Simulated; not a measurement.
GeH2O2, SMILES [OH][Ge][OH], a ladder of basis sets

Program: an electronic-structure code through its Python package.

Typed at the interpreter:
```pycon
>>> import dft as az
>>> geometry_ang = [
...     ("O", [-1.4465, 0.0657, -0.1634]),
...     ("Ge", [-0.2148, -0.9215, 0.5259]),
...     ("O", [1.227, 0.0641, 0.7854]),
...     ("H", [-1.0671, 0.3914, -1.0634]),
...     ("H", [1.5513, 0.3267, -0.1258]),
... ]
>>> mol = az.Crystal.molecule()
>>> for symbol, xyz in geometry_ang:
...     mol = mol.atom(symbol, xyz)
...
>>> calc = mol.calculation().functional("HF")
>>> energies = {}
>>> for basis in ["def2-SVP", "def2-SVPD", "def2-TZVP", "def2-TZVPP"]:
...     r = calc.basis(gaussian=basis).run().report
...     size = r["n_frozen"] + r["n_occupied"][0] + r["n_virtual"][0]
...     energies[basis] = (r["reference_energy_ev"] / 27.211386246, r["free_energy_ev"] / 27.211386246)
...     print(f"{basis:14s} {size:4d} orbitals  reference {energies[basis][0]:14.6f} Ha  total {energies[basis][1]:14.6f} Ha")
...
def2-SVP         70 orbitals  reference   -2225.877607 Ha  total   -2225.877607 Ha
def2-SVPD       100 orbitals  reference   -2225.898121 Ha  total   -2225.898121 Ha
def2-TZVP       122 orbitals  reference   -2226.342722 Ha  total   -2226.342722 Ha
def2-TZVPP      138 orbitals  reference   -2226.345828 Ha  total   -2226.345828 Ha
>>> last = energies["def2-TZVPP"][1]
>>> for basis, (_, total) in energies.items():
...     print(f"{basis:14s} lies {27.211386 * (total - last):9.4f} eV above def2-TZVPP")
...
def2-SVP       lies   12.7410 eV above def2-TZVPP
def2-SVPD      lies   12.1827 eV above def2-TZVPP
def2-TZVP      lies    0.0845 eV above def2-TZVPP
def2-TZVPP     lies    0.0000 eV above def2-TZVPP
```

Against def2-SVP: def2-SVPD -20.5 mHa, def2-TZVP -465.1 mHa and def2-TZVPP -468.2 mHa. The last step alone is -3.11 mHa (these two sets differ little on atoms other than hydrogen).

The drop along the ladder measures the basis error, and is no property of the molecule. The geometry is a force-field or estimated start, not a minimum of this method, and the last set is no limit. Much of the fall in a total is atomic energy, which cancels in bond and reaction energies. It ran for 3.4 s on 1 thread of Arm Neoverse V2, on a shared host, peak memory 0.3 GiB.
